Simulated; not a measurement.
# AlHg6: a trial structure relaxed, part 2 of 3

Where does this trial cell of AlHg6 go when cell and atoms are let free?

DFT PBE, scalar-relativistic, plane waves, PAW.

## 3. A loose first relaxation

The input, input.yaml:

```yaml
crystal:
  lattice:
    - [5.54232619, 0.0, 0.0]
    - [0.0, 5.54232619, 0.0]
    - [0.0, 0.0, 5.54232619]
  atoms:
    - { symbol: Al, position: [0.0, 0.0, 0.0] }
    - { symbol: Hg, position: [0.2043, 0.5, 0.5] }
    - { symbol: Hg, position: [0.5, 0.2043, 0.5] }
    - { symbol: Hg, position: [0.7957, 0.5, 0.5] }
    - { symbol: Hg, position: [0.5, 0.7957, 0.5] }
    - { symbol: Hg, position: [0.5, 0.5, 0.2043] }
    - { symbol: Hg, position: [0.5, 0.5, 0.7957] }
basis:
  ecutwfc: 420
kpoints:
  mp_grid: { grid: [4, 4, 4] }
hamiltonian:
  xc: pbe
scf:
  occupations: { method: gaussian, width: 0.1 }
  lower_state_search: "off"
output:
  forces: true
  stress: true
  eigenvalues: true
relax:
  adjacent_minimum: "off"
  f_tol: 0.04
  max_steps: 70
  cell: { stress_tol: 0.4 }
```

On the command line:

```console
$ dft run input.yaml --threads 1 --pin off --max-ram 2560MiB --backend cpu --events-out ev --progress --plain --runs-dir out
```

The log of the run:

```text
Warning: RAYON_NUM_THREADS=1 ignored (pool sized by the plan → 1); use --threads N
Engine: dft, aarch64-unknown-linux-gnu
[... 4 set-up lines as earlier in the session ...]
  parameter kappa = 0.804
  parameter beta = 0.06672455060314922
  exchange = pbe_x(kappa = kappa, mu = beta*pi^2/3)
  correlation = pbe_c(beta = beta)
Crystal: 7 atoms, lattice volume = 170.246 Å³
Basis set: ecut = 420 eV, 3287 PW (Γ), exchange–correlation on 80×80×80 points (8 copies of the dense FFT grid, shifted against one another)
Bands: 74, of which v1, the nominal top of the filled ones, is band 62 counted from 1 (61 counted from 0)
[... 2 set-up lines as earlier in the session ...]
k-points: 10 of 64
Non-local potential: Al, projectors of the file, l = 0: 2, l = 1: 2, l = 2: 1
Non-local potential: Hg, projectors of the file, l = 0: 3, l = 1: 2, l = 2: 2, l = 3: 1
PAW form: soft (Blöchl's): semilocal exchange-correlation on the pseudo side does not see the compensation charge
PAW one-centre angular grid: Al, 110 points (default); XC on 64 Gauss nodes
PAW one-centre angular grid: Hg, 590 points (default); XC on 64 Gauss nodes
Initial density: superposition of atomic densities (neutral atoms: chi_scale 0, normalization atom), corrected by the library's trained network
Initial wavefunctions: pseudopotential atomic-orbital guess
Functional: x = pbe(κ = 0.804, μ = 0.2195149727645171), c = pbe(β = 0.06672455060314922)
SCF iter   1: F=—  HF=-83390.910035 eV  |F-HF|=—  |Δ(HF+E_count)|=         —  Δρ=8.05e-3  dr2=2.24e-1  ethr=1.77e-3  ⟨swp⟩=7.5  Hψ=3093  notcnv=0  defer=9
preconditioner: auto → LDOS  [metal: Δε(μ)=0.079 eV  Ē_g=12.787 eV  σ=0.100 eV  W_gap=0.41  n_scr=56 (ndim 8)  ℏωp=24.6 eV  f_vac=0.108  D(μ)=3.27/eV (n_scr^D=18)  β→1.0]
SCF iter   2: F=—  HF=-83390.868593 eV  |F-HF|=—  |Δ(HF+E_count)|=   4.14e-2  Δρ=5.44e-3  dr2=4.39e-2  ethr=1.82e-4  ⟨swp⟩=2.0  Hψ=1305  notcnv=0  defer=55
SCF iter   3: F=—  HF=-83390.856316 eV  |F-HF|=—  |Δ(HF+E_count)|=   1.23e-2  Δρ=1.54e-3  dr2=5.56e-3  ethr=3.57e-5  ⟨swp⟩=2.0  Hψ=1243  notcnv=0  defer=55
SCF iter   4: F=—  HF=-83390.854770 eV  |F-HF|=—  |Δ(HF+E_count)|=   1.55e-3  Δρ=3.53e-4  dr2=4.89e-4  ethr=4.52e-6  ⟨swp⟩=2.0  Hψ=1057  notcnv=0  defer=55
SCF iter   5: F=—  HF=-83390.854642 eV  |F-HF|=—  |Δ(HF+E_count)|=   1.28e-4  Δρ=1.02e-4  dr2=3.05e-5  ethr=3.97e-7  ⟨swp⟩=2.0  Hψ=988  notcnv=0  defer=55
SCF iter   6: F=—  HF=-83390.854658 eV  |F-HF|=—  |Δ(HF+E_count)|=   1.69e-5  Δρ=2.69e-5  dr2=1.43e-6  ethr=2.48e-8  ⟨swp⟩=2.1  Hψ=1061  notcnv=0  defer=55
SCF iter   7: F=-83390.854659 eV  HF=-83390.854659 eV  |F-HF|=3.04e-8  |Δ(HF+E_count)|=   3.42e-7  Δρ=7.05e-6  dr2=7.59e-8  ethr=8.13e-11  ⟨swp⟩=10.0  Hψ=3595  notcnv=0
SCF 1 converged in 7 iterations: F = -83390.854659 eV  dr2 = 7.59e-8
relax step   1: F+E_penalty+E_count = -83390.85465886 eV  Δ(F+E_penalty+E_count) = +0.000e0 eV  max|allowed force component| = 1.391e1 eV/Å  Δτ_max = 0.0000 Å  P = +85.632 GPa  Ω = 170.246 Å³  (7 SCF iters, dr2 threshold 1.00e-7 eV, accepted)
Crystal: 7 atoms, lattice volume = 196.357 Å³
Basis set: ecut = 420 eV, 3887 PW (Γ), exchange–correlation on 80×80×80 points (8 copies of the dense FFT grid, shifted against one another)
Initial density: handed on by an earlier stage of this run
Initial wavefunctions: those handed on with the density
iter 1 solved again at ethr=6.52e-4 eV; its pass at ethr=3.10e-3 eV (dr2=8.02e-1 eV) is discarded
SCF iter   1: F=—  HF=-83403.010769 eV  |F-HF|=—  |Δ(HF+E_count)|=         —  Δρ=1.22e-2  dr2=8.20e-1  ethr=6.52e-4  ⟨swp⟩=1.2  Hψ=3766  notcnv=0
preconditioner: auto → LDOS  [metal: Δε(μ)=0.095 eV  Ē_g=11.990 eV  σ=0.100 eV  W_gap=0.43  n_scr=56 (ndim 8)  ℏωp=22.9 eV  f_vac=0.118  D(μ)=3.65/eV (n_scr^D=18)  β→1.0]
SCF iter   2: F=—  HF=-83402.804464 eV  |F-HF|=—  |Δ(HF+E_count)|=   2.06e-1  Δρ=7.14e-3  dr2=1.14e-1  ethr=6.52e-4  ⟨swp⟩=3.4  Hψ=1306  notcnv=0
SCF iter   3: F=—  HF=-83402.794196 eV  |F-HF|=—  |Δ(HF+E_count)|=   1.03e-2  Δρ=4.05e-3  dr2=6.14e-2  ethr=9.26e-5  ⟨swp⟩=2.0  Hψ=1442  notcnv=0  defer=52
SCF iter   4: F=—  HF=-83402.778888 eV  |F-HF|=—  |Δ(HF+E_count)|=   1.53e-2  Δρ=1.09e-3  dr2=4.79e-3  ethr=4.99e-5  ⟨swp⟩=2.0  Hψ=1052  notcnv=0  defer=52
SCF iter   5: F=—  HF=-83402.777830 eV  |F-HF|=—  |Δ(HF+E_count)|=   1.06e-3  Δρ=3.08e-4  dr2=6.17e-4  ethr=3.90e-6  ⟨swp⟩=2.0  Hψ=1033  notcnv=0  defer=52
SCF iter   6: F=—  HF=-83402.777649 eV  |F-HF|=—  |Δ(HF+E_count)|=   1.81e-4  Δρ=8.49e-5  dr2=1.26e-5  ethr=5.02e-7  ⟨swp⟩=2.1  Hψ=1059  notcnv=0  defer=52
SCF iter   7: F=—  HF=-83402.777656 eV  |F-HF|=—  |Δ(HF+E_count)|=   7.17e-6  Δρ=2.06e-5  dr2=9.79e-7  ethr=1.02e-8  ⟨swp⟩=2.0  Hψ=1234  notcnv=0  defer=52
SCF iter   8: F=-83402.777657 eV  HF=-83402.777657 eV  |F-HF|=1.59e-8  |Δ(HF+E_count)|=   9.82e-7  Δρ=3.06e-6  dr2=1.87e-8  ethr=5.69e-10  ⟨swp⟩=9.8  Hψ=3188  notcnv=0
SCF 2 converged in 8 iterations: F = -83402.777657 eV  dr2 = 1.87e-8
relax step   2: F+E_penalty+E_count = -83402.77765727 eV  Δ(F+E_penalty+E_count) = -1.192e1 eV  max|allowed force component| = 4.428e0 eV/Å  Δτ_max = 0.0961 Å  P = +42.208 GPa  Ω = 196.357 Å³  energy of the carried Pulay correction = -1.069e-2 eV  (8 SCF iters, dr2 threshold 7.00e-7 eV, accepted)
Crystal: 7 atoms, lattice volume = 225.682 Å³
Basis set: ecut = 420 eV, 4385 PW (Γ), exchange–correlation on 80×80×80 points (8 copies of the dense FFT grid, shifted against one another)
iter 1 solved again at ethr=3.35e-4 eV; its pass at ethr=3.10e-3 eV (dr2=4.12e-1 eV) is discarded
SCF iter   1: F=—  HF=-83408.643501 eV  |F-HF|=—  |Δ(HF+E_count)|=         —  Δρ=6.14e-3  dr2=4.17e-1  ethr=3.35e-4  ⟨swp⟩=1.7  Hψ=3795  notcnv=0
preconditioner: auto → LDOS  [metal: Δε(μ)=0.078 eV  Ē_g=10.992 eV  σ=0.100 eV  W_gap=0.42  n_scr=56 (ndim 8)  ℏωp=21.4 eV  f_vac=0.196  D(μ)=7.45/eV (n_scr^D=56)  β→1.0]
SCF iter   2: F=—  HF=-83408.555869 eV  |F-HF|=—  |Δ(HF+E_count)|=   8.76e-2  Δρ=3.55e-3  dr2=3.27e-2  ethr=3.35e-4  ⟨swp⟩=2.4  Hψ=1148  notcnv=0
SCF iter   3: F=—  HF=-83408.558620 eV  |F-HF|=—  |Δ(HF+E_count)|=   2.75e-3  Δρ=2.70e-3  dr2=2.57e-2  ethr=2.66e-5  ⟨swp⟩=2.0  Hψ=1413  notcnv=0  defer=1
SCF iter   4: F=—  HF=-83408.552008 eV  |F-HF|=—  |Δ(HF+E_count)|=   6.61e-3  Δρ=3.37e-4  dr2=4.30e-4  ethr=2.09e-5  ⟨swp⟩=2.0  Hψ=1059  notcnv=0  defer=1
SCF iter   5: F=—  HF=-83408.551905 eV  |F-HF|=—  |Δ(HF+E_count)|=   1.03e-4  Δρ=7.22e-5  dr2=1.66e-5  ethr=3.49e-7  ⟨swp⟩=2.0  Hψ=1192  notcnv=0  defer=1
SCF iter   6: F=—  HF=-83408.551916 eV  |F-HF|=—  |Δ(HF+E_count)|=   1.10e-5  Δρ=3.69e-5  dr2=4.47e-6  ethr=1.35e-8  ⟨swp⟩=2.4  Hψ=1093  notcnv=0  defer=1
SCF iter   7: F=-83408.551917 eV  HF=-83408.551916 eV  |F-HF|=2.83e-7  |Δ(HF+E_count)|=   2.50e-7  Δρ=9.20e-6  dr2=2.98e-7  ethr=5.69e-10  ⟨swp⟩=8.7  Hψ=3378  notcnv=0
SCF 3 converged in 7 iterations: F = -83408.551917 eV  dr2 = 2.98e-7
relax step   3: F+E_penalty+E_count = -83408.55191657 eV  Δ(F+E_penalty+E_count) = -5.774e0 eV  max|allowed force component| = 1.501e0 eV/Å  Δτ_max = 0.0152 Å  P = +20.446 GPa  Ω = 225.682 Å³  energy of the carried Pulay correction = -2.104e-2 eV  (7 SCF iters, dr2 threshold 7.00e-7 eV, accepted)
[... from here on, the SCF cycles and remarks between the steps are left out ...]
relax step   4: F+E_penalty+E_count = -83411.34891016 eV  Δ(F+E_penalty+E_count) = -2.797e0 eV  max|allowed force component| = 6.101e-1 eV/Å  Δτ_max = 0.0083 Å  P = +8.649 GPa  Ω = 257.080 Å³  energy of the carried Pulay correction = -3.057e-2 eV  (8 SCF iters, dr2 threshold 7.00e-7 eV, accepted)
relax step   5: F+E_penalty+E_count = -83412.15272559 eV  Δ(F+E_penalty+E_count) = -8.038e-1 eV  max|allowed force component| = 2.181e-1 eV/Å  Δτ_max = 0.0082 Å  P = -1.167 GPa  Ω = 292.178 Å³  energy of the carried Pulay correction = -3.975e-2 eV  (7 SCF iters, dr2 threshold 7.00e-7 eV, accepted)
relax step   6: F+E_penalty+E_count = -83412.17098498 eV  Δ(F+E_penalty+E_count) = -1.826e-2 eV  max|allowed force component| = 1.660e-1 eV/Å  Δτ_max = 0.0007 Å  P = +0.012 GPa  Ω = 287.704 Å³  energy of the carried Pulay correction = -3.865e-2 eV  (5 SCF iters, dr2 threshold 7.00e-7 eV, accepted)
relax step   7: F+E_penalty+E_count = -83412.17216287 eV  Δ(F+E_penalty+E_count) = -1.178e-3 eV  max|allowed force component| = 1.137e-1 eV/Å  Δτ_max = 0.0012 Å  P = +0.021 GPa  Ω = 287.692 Å³  energy of the carried Pulay correction = -3.865e-2 eV  (3 SCF iters, dr2 threshold 7.00e-7 eV, accepted)
relax step   8: F+E_penalty+E_count = -83412.17318455 eV  Δ(F+E_penalty+E_count) = -1.022e-3 eV  max|allowed force component| = 6.750e-3 eV/Å  Δτ_max = 0.0027 Å  P = +0.004 GPa  Ω = 287.830 Å³  energy of the carried Pulay correction = -3.868e-2 eV  (4 SCF iters, dr2 threshold 7.00e-7 eV, accepted)
relax step   9: F+E_penalty+E_count = -83413.09887929 eV  Δ(F+E_penalty+E_count) = -9.257e-1 eV  max|allowed force component| = 5.658e-2 eV/Å  Δτ_max = 0.0000 Å  P = +5.354 GPa  Ω = 287.830 Å³  stress off target by 5.35e0 GPa  SCF on the basis re-selected at this cell (its energy is not comparable with the rows above)  (8 SCF iters)
relax step  10: F+E_penalty+E_count = -83413.62501072 eV  Δ(F+E_penalty+E_count) = -5.261e-1 eV  max|allowed force component| = 4.232e-2 eV/Å  Δτ_max = 0.0019 Å  P = +3.523 GPa  Ω = 307.226 Å³  energy of the carried Pulay correction = -3.871e-3 eV  (7 SCF iters, dr2 threshold 7.00e-7 eV, accepted)
relax step  11: F+E_penalty+E_count = -83414.16766662 eV  Δ(F+E_penalty+E_count) = -5.427e-1 eV  max|allowed force component| = 4.937e-2 eV/Å  Δτ_max = 0.0049 Å  P = +1.270 GPa  Ω = 346.654 Å³  energy of the carried Pulay correction = -1.351e-2 eV  (7 SCF iters, dr2 threshold 7.00e-7 eV, accepted)
relax step  12: F+E_penalty+E_count = -83414.29061903 eV  Δ(F+E_penalty+E_count) = -1.230e-1 eV  max|allowed force component| = 1.569e-2 eV/Å  Δτ_max = 0.0018 Å  P = +0.339 GPa  Ω = 373.470 Å³  energy of the carried Pulay correction = -2.140e-2 eV  (7 SCF iters, dr2 threshold 7.00e-7 eV, accepted)
relax step  13: F+E_penalty+E_count = -83414.29904236 eV  Δ(F+E_penalty+E_count) = -8.423e-3 eV  max|allowed force component| = 6.267e-3 eV/Å  Δτ_max = 0.0006 Å  P = +0.015 GPa  Ω = 384.293 Å³  energy of the carried Pulay correction = -2.482e-2 eV  (7 SCF iters, accepted)
Basis set: ecut = 420 eV, 7497 PW (Γ), exchange–correlation on 100×100×100 points (8 copies of the dense FFT grid, shifted against one another)
iter 1 solved again at ethr=1.45e-6 eV; its pass at ethr=3.10e-3 eV (dr2=1.79e-3 eV) is discarded
SCF iter   1: F=—  HF=-83414.214051 eV  |F-HF|=—  |Δ(HF+E_count)|=         —  Δρ=1.10e-3  dr2=4.80e-4  ethr=1.45e-6  ⟨swp⟩=3.0  Hψ=4558  notcnv=0
preconditioner: auto → LDOS  [insulator: Δε(μ)=0.150 eV  Ē_g=8.407 eV  σ=0.100 eV  W_gap=0.68  n_scr=80 (ndim 8)  ℏωp=16.4 eV  f_vac=0.420  D(μ)=4.05/eV (n_scr^D=18)  ε∞_Penn≈4.8  β→1.0]
SCF iter   2: F=—  HF=-83414.334651 eV  |F-HF|=—  |Δ(HF+E_count)|=   1.21e-1  Δρ=2.72e-4  dr2=2.96e-4  ethr=3.90e-7  ⟨swp⟩=3.3  Hψ=1553  notcnv=0
SCF iter   3: F=—  HF=-83414.333166 eV  |F-HF|=—  |Δ(HF+E_count)|=   1.49e-3  Δρ=1.06e-4  dr2=5.83e-5  ethr=2.40e-7  ⟨swp⟩=2.1  Hψ=1240  notcnv=0
SCF iter   4: F=—  HF=-83414.333673 eV  |F-HF|=—  |Δ(HF+E_count)|=   5.08e-4  Δρ=7.64e-5  dr2=2.49e-5  ethr=4.74e-8  ⟨swp⟩=2.0  Hψ=1095  notcnv=0
SCF iter   5: F=—  HF=-83414.334811 eV  |F-HF|=—  |Δ(HF+E_count)|=   1.14e-3  Δρ=1.04e-5  dr2=2.12e-6  ethr=2.02e-8  ⟨swp⟩=2.5  Hψ=1072  notcnv=0
SCF iter   6: F=—  HF=-83414.334045 eV  |F-HF|=—  |Δ(HF+E_count)|=   7.66e-4  Δρ=5.97e-6  dr2=5.55e-7  ethr=1.72e-9  ⟨swp⟩=2.3  Hψ=1058  notcnv=0
SCF iter   7: F=—  HF=-83414.334046 eV  |F-HF|=—  |Δ(HF+E_count)|=   5.47e-7  Δρ=2.30e-6  dr2=8.28e-8  ethr=4.52e-10  ⟨swp⟩=2.0  Hψ=869  notcnv=0
SCF iter   8: F=-83414.334046 eV  HF=-83414.334046 eV  |F-HF|=8.28e-9  |Δ(HF+E_count)|=   1.55e-7  Δρ=4.88e-7  dr2=3.87e-9  ethr=3.64e-12  ⟨swp⟩=5.4  Hψ=3115  notcnv=0
SCF 14 converged in 8 iterations: F = -83414.334046 eV  dr2 = 3.87e-9
relax step  14: F+E_penalty+E_count = -83414.33404583 eV  Δ(F+E_penalty+E_count) = -3.500e-2 eV  max|allowed force component| = 4.331e-3 eV/Å  Δτ_max = 0.0000 Å  P = +0.204 GPa  Ω = 384.293 Å³  stress off target by 2.04e-1 GPa  SCF on the basis re-selected at this cell (its energy is not comparable with the rows above)  (8 SCF iters)
basis re-selected at this cell: Δ(F+E_penalty+E_count) = -3.500e-2 eV, ΔP = +0.189 GPa vs the last step (what re-selecting the basis moved, of the pressure what is left beyond the Pulay correction that the steps carried, after the strain that the cell walked since its last selection, with what the two solves' SCF thresholds leave and, on support functions, any second-order correction that the steps lacked; it is no measure of the basis error at this ecutwfc). The dense FFT grid was sized anew with the basis: this SCF ran on 50×50×50 points, the steps before it on 45×45×45, so part of this shift can come from that change (see relax.cell in the input reference). This SCF's stress stands 2.04e-1 GPa from its target on what of the cell is left free (relax.cell.stress_tol is 4.00e-1 GPa) and its largest allowed force component is 4.33e-3 eV/Å (relax.f_tol is 4.00e-2 eV/Å): within both
SCF converged after 8 iterations
Free energy (F): -83414.334046 eV
Harris-Foulkes:  -83414.334046 eV  (|F-HF|=8.28e-9)
Internal energy: -83414.313073 eV  (E = F + TS)
E sigma→0 (E₀):  -83414.323560 eV
Entropy (-TS):   -0.020972 eV (-2.996 meV/atom)
Fermi energy:    4.023839 eV
--- Per-component energies (eV) ---
  E_band       = -3618.730586
  E_kinetic    = 3642.627842
  E_local      = -31639.178764  (includes V_loc(G=0)·N_el)
  E_nonlocal   = 445.986854
  E_hartree    = 14095.229380
  E_xc         = -1356.268646
  E_vxc        = -1593.513193  (∫ρ·V_xc dr)
  E_paw        = -60138.521024  (= ΣΔE_a)
  E_vpaw       = -2665.114095  (= ΣTr[D̂ρ^β])
  E_aug_tail   = 0.005579  (compensation charges beyond the density's cutoff)
  E_ewald      = -8464.194294
  E_smearing   = -0.020972  (= −TS)
  E_closure    = 0.000000  (closes the sum)
  Σ components = -83414.334046   (vs F -83414.334046, Δ=0.00e0)
--- Forces (eV/Å), atoms counted from 1 ---
  atom   1  Al     0.00000000    -0.00000000    -0.00000000
  atom   2  Hg    -0.00433111     0.00000000    -0.00000000
  atom   3  Hg    -0.00000000    -0.00433111    -0.00000000
  atom   4  Hg     0.00433111    -0.00000000     0.00000000
  atom   5  Hg     0.00000000     0.00433111     0.00000000
  atom   6  Hg     0.00000000     0.00000000    -0.00433111
  atom   7  Hg    -0.00000000    -0.00000000     0.00433111
  max |Σ_I F_I| component: 9.54e-18 eV/Å
--- Stress (GPa, compression-positive) ---
        0.204003       0.000000      -0.000000
        0.000000       0.204003      -0.000000
       -0.000000      -0.000000       0.204003
  P = ⅓ Tr σ = 0.2040 GPa (2.040 kbar)
--- Band table (eV; the first three rows and the last of 10) ---
  k-point 0: bands = ["-110.8134", "-110.8125", "-110.8125", "-110.8112", "-110.8112", "-110.8112", "-59.3028", "-59.2811", "-59.2811", "-59.2607", "-59.2607", "-59.2607", "-59.2592", "-59.2592", "-59.2592", "-59.2549", "-59.2549", "-59.2549", "-59.2448", "-59.2448", "-59.2448", "-59.2363", "-59.2363", "-59.2363", "-4.3988", "-3.4287", "-3.4287", "-3.4287", "-3.1988", "-3.1988", "-3.0974", "-3.0974", "-3.0974", "-3.0512", "-3.0512", "-3.0512", "-3.0174", "-3.0174", "-2.9688", "-2.5675", "-2.5675", "-2.5675", "-2.4282", "-2.4157", "-2.4157", "-2.4157", "-2.3895", "-2.3895", "-2.2279", "-2.1996", "-2.1996", "-2.1996", "-1.8283", "-1.8283", "-1.8283", "-0.7947", "0.6274", "0.6274", "1.3283", "1.3283", "1.3283", "3.5541", "4.4646", "4.4646", "4.4646", "6.3836", "6.3836", "6.3836", "7.2601", "7.2601", "7.2601", "7.7742", "7.7742", "7.7742"]
  k-point 1: bands = ["-110.8134", "-110.8127", "-110.8125", "-110.8112", "-110.8112", "-110.8111", "-59.3009", "-59.2854", "-59.2811", "-59.2611", "-59.2611", "-59.2595", "-59.2595", "-59.2592", "-59.2575", "-59.2549", "-59.2538", "-59.2538", "-59.2456", "-59.2456", "-59.2448", "-59.2372", "-59.2361", "-59.2361", "-4.3063", "-3.5706", "-3.4076", "-3.4076", "-3.2195", "-3.2195", "-3.1987", "-3.1518", "-3.0891", "-3.0731", "-3.0160", "-2.9865", "-2.9807", "-2.9172", "-2.9172", "-2.6055", "-2.6055", "-2.5370", "-2.4516", "-2.4106", "-2.3895", "-2.3747", "-2.3405", "-2.3405", "-2.2078", "-2.1991", "-2.1991", "-2.1592", "-1.9290", "-1.9290", "-1.8283", "-0.8369", "-0.0565", "0.6329", "1.4339", "1.4339", "1.8595", "3.9142", "4.3709", "4.3709", "4.7766", "5.8620", "5.8620", "6.4164", "6.8165", "6.9965", "7.3668", "7.3668", "8.4896", "8.4896"]
  k-point 2: bands = ["-110.8132", "-110.8128", "-110.8125", "-110.8112", "-110.8112", "-110.8111", "-59.2974", "-59.2906", "-59.2811", "-59.2615", "-59.2615", "-59.2596", "-59.2596", "-59.2592", "-59.2549", "-59.2546", "-59.2525", "-59.2525", "-59.2465", "-59.2465", "-59.2448", "-59.2383", "-59.2359", "-59.2359", "-4.1738", "-3.7307", "-3.3664", "-3.3664", "-3.3022", "-3.3022", "-3.1985", "-3.1259", "-3.0842", "-3.0777", "-3.0168", "-3.0067", "-2.9533", "-2.8332", "-2.8332", "-2.6455", "-2.6455", "-2.4859", "-2.4848", "-2.4530", "-2.3895", "-2.3234", "-2.2060", "-2.2060", "-2.1920", "-2.1916", "-2.1916", "-2.1021", "-2.1021", "-2.0865", "-1.8283", "-0.9586", "-0.3852", "0.6385", "1.5469", "1.5469", "2.0080", "4.2394", "4.2394", "4.4324", "5.2780", "5.6467", "5.6467", "6.4510", "6.5630", "6.5995", "7.1783", "7.1783", "7.6496", "9.3300"]
  k-point 9: bands = ["-110.8128", "-110.8128", "-110.8128", "-110.8118", "-110.8109", "-110.8109", "-59.2904", "-59.2904", "-59.2904", "-59.2632", "-59.2632", "-59.2632", "-59.2547", "-59.2510", "-59.2510", "-59.2510", "-59.2510", "-59.2510", "-59.2510", "-59.2487", "-59.2487", "-59.2487", "-59.2328", "-59.2328", "-3.5884", "-3.5884", "-3.5884", "-3.5303", "-3.5303", "-3.5303", "-3.0735", "-3.0713", "-2.9143", "-2.9143", "-2.8849", "-2.8849", "-2.8849", "-2.8213", "-2.8213", "-2.8213", "-2.5538", "-2.5538", "-2.5538", "-2.5412", "-2.5412", "-2.5412", "-2.4909", "-2.4909", "-2.1283", "-2.0233", "-2.0233", "-2.0233", "-2.0203", "-1.9056", "-1.9056", "-0.8052", "-0.3093", "-0.3093", "-0.3093", "3.6277", "3.6277", "3.6277", "4.6227", "4.6227", "5.5028", "5.5028", "5.5028", "6.1913", "6.1913", "6.1913", "8.9628", "8.9628", "8.9628", "9.0601"]
--- Relaxed structure (12 steps of the walk, 12 accepted, 2 SCFs on fresh bases) ---
  F+E_penalty+E_count = -83414.33404583 eV   max|allowed force component| = 4.331e-3 eV/Å   (the final SCF, on the basis selected at the relaxed cell)
  cell:  # Å, volume = 384.2927 Å³
    - [7.2703284170348565, -5.456801509097168e-34, 2.5679065925163148e-34]
    - [2.53580776010986e-33, 7.270328417034856, -2.182720603638867e-33]
    - [2.5679065925163148e-34, -2.6963019221421302e-33, 7.270328417034856]
  atoms:
    - { symbol: Al, position: [-3.1411339882946136e-18, -1.1094574673958739e-18, -7.09829210877964e-19] }
    - { symbol: Hg, position: [0.19518272462952696, 0.5, 0.5] }
    - { symbol: Hg, position: [0.5, 0.19518272462952696, 0.5] }
    - { symbol: Hg, position: [0.8048172753704732, 0.5, 0.5] }
    - { symbol: Hg, position: [0.5, 0.8048172753704732, 0.5] }
    - { symbol: Hg, position: [0.5, 0.5, 0.19518272462952696] }
    - { symbol: Hg, position: [0.5, 0.5, 0.8048172753704732] }
```

Run time: 5 min. Hardware: 1 thread of Arm Neoverse N1, shared host; peak memory 0.62 GiB.

Step by step:

| step | energy from step 1 (eV/cell) | largest force component (eV/Å) | pressure (GPa) | volume (Å³) |
| --- | --- | --- | --- | --- |
| 1 | 0.0000 | 13.9094 | 85.63 | 170.25 |
| 2 | -11.9230 | 4.4281 | 42.21 | 196.36 |
| 3 | -17.6973 | 1.5011 | 20.45 | 225.68 |
| 4 | -20.4943 | 0.6101 | 8.65 | 257.08 |
| 5 | -21.2981 | 0.2181 | -1.17 | 292.18 |
| 6 | -21.3163 | 0.1660 | 0.01 | 287.70 |
| 7 | -21.3175 | 0.1137 | 0.02 | 287.69 |
| 8 | -21.3185 | 0.0067 | 0.00 | 287.83 |
| 9 | -22.2442 | 0.0566 | 5.35 | 287.83 |
| 10 | -22.7704 | 0.0423 | 3.52 | 307.23 |
| 11 | -23.3130 | 0.0494 | 1.27 | 346.65 |
| 12 | -23.4360 | 0.0157 | 0.34 | 373.47 |
| 13 | -23.4444 | 0.0063 | 0.01 | 384.29 |
| 14 | -23.4794 | 0.0043 | 0.20 | 384.29 |

Step 1 is the start. Steps 9, 14 each repeat the geometry before them on a plane-wave basis chosen anew, so the energy can jump there without any move.

|  | before | after | change |
| --- | --- | --- | --- |
| a (Å) | 5.542 | 7.270 | +31.2 % |
| b (Å) | 5.542 | 7.270 | +31.2 % |
| c (Å) | 5.542 | 7.270 | +31.2 % |
| volume (Å³/atom) | 24.32 | 54.90 | +125.7 % |
| shortest distance (Å) | 2.265 | 2.838 | +25.3 % |
| space group (0.01 Å) | Pm-3m | Pm-3m | same |

Forces and stress were held to the start's 48 operations: a distortion of lower symmetry was not tested.

(Part 2 of 3 ends here.)
